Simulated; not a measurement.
# CH7ClSSi2, SMILES [SiH3]SC[SiH2]Cl: vertical energies of changing the electron count

Program: an electronic-structure code, Python API.

The cells in order, each with its output:

```python
import dft as az
```

```python
def total_energy(molecule, charge=0, unpaired=0):
    calc = molecule.calculation().basis(gaussian='def2-SVPD').functional('r2scan0')
    if charge:
        calc = calc.charge(charge)
    if unpaired:
        calc = calc.spin('collinear', total=unpaired)
    report = calc.run(threads=1, pin='off').report
    if report['published_state_doubts']:
        print('  doubts:', report['published_state_doubts'])
    return report['free_energy_ev']
```

```python
ch7clssi2 = (
    az.Crystal.molecule()
    .atom('Si', (-2.0972, 0.5627, -0.1231))
    .atom('S', (-1.0422, -1.1601, 0.407))
    .atom('C', (0.5297, -1.0089, -0.4542))
    .atom('Si', (1.8908, -0.0646, 0.5452))
    .atom('Cl', (1.5491, 1.9395, 0.3131))
    .atom('H', (-1.8578, 0.9194, -1.5609))
    .atom('H', (-1.6794, 1.7266, 0.7365))
    .atom('H', (-3.5529, 0.3599, 0.0538))
    .atom('H', (0.4333, -0.5682, -1.3983))
    .atom('H', (0.9302, -2.0311, -0.5629))
    .atom('H', (3.1738, -0.3541, 0.0582))
    .atom('H', (1.7995, -0.3764, 2.0194))
)
```

```python
# delta-SCF style differences, no relaxation
parent = total_energy(ch7clssi2, 0, 0)
cation = total_energy(ch7clssi2, 1, 1)
print(f'E(N)   = {parent:.5f} eV')
print(f'E(N-1) = {cation:.5f} eV  (1 unpaired)')
print(f'vertical ionisation energy {cation - parent:.3f} eV')
anion = total_energy(ch7clssi2, -1, 1)
print(f'E(N+1) = {anion:.5f} eV  (1 unpaired)')
print(f'vertical electron affinity {parent - anion:.3f} eV' + ('' if anion < parent else ' (unbound in this basis)'))
print(f'fundamental gap IP - EA = {cation + anion - 2 * parent:.3f} eV')
```

    E(N)   = -40249.28808 eV
    E(N-1) = -40240.40802 eV  (1 unpaired)
    vertical ionisation energy 8.880 eV
    E(N+1) = -40248.19843 eV  (1 unpaired)
    vertical electron affinity -1.090 eV (unbound in this basis)
    fundamental gap IP - EA = 9.970 eV

At this unrelaxed geometry removing an electron costs 8.88 eV and an added one is unbound in this basis (by 1.09 eV).

Caveats:
- Total energies depend on the basis set; only differences at equal settings carry meaning.
- The geometry is a force-field or estimated start, not a minimum of this method, and the basis set is short of its limit. All parts are taken at fixed geometry, without zero-point energy. At an unrelaxed start these energies can be a whole eV from those at the minimum, and a small affinity can change sign.
- A negative electron affinity means that the anion is unbound here; its size hangs on the basis and tends to about zero as the basis grows, and so does its part in any gap built on it.
- Finished in 2.6 min on 1 thread of AMD EPYC 9B14 (Zen 4) (shared host), peak memory 1.2 GiB.
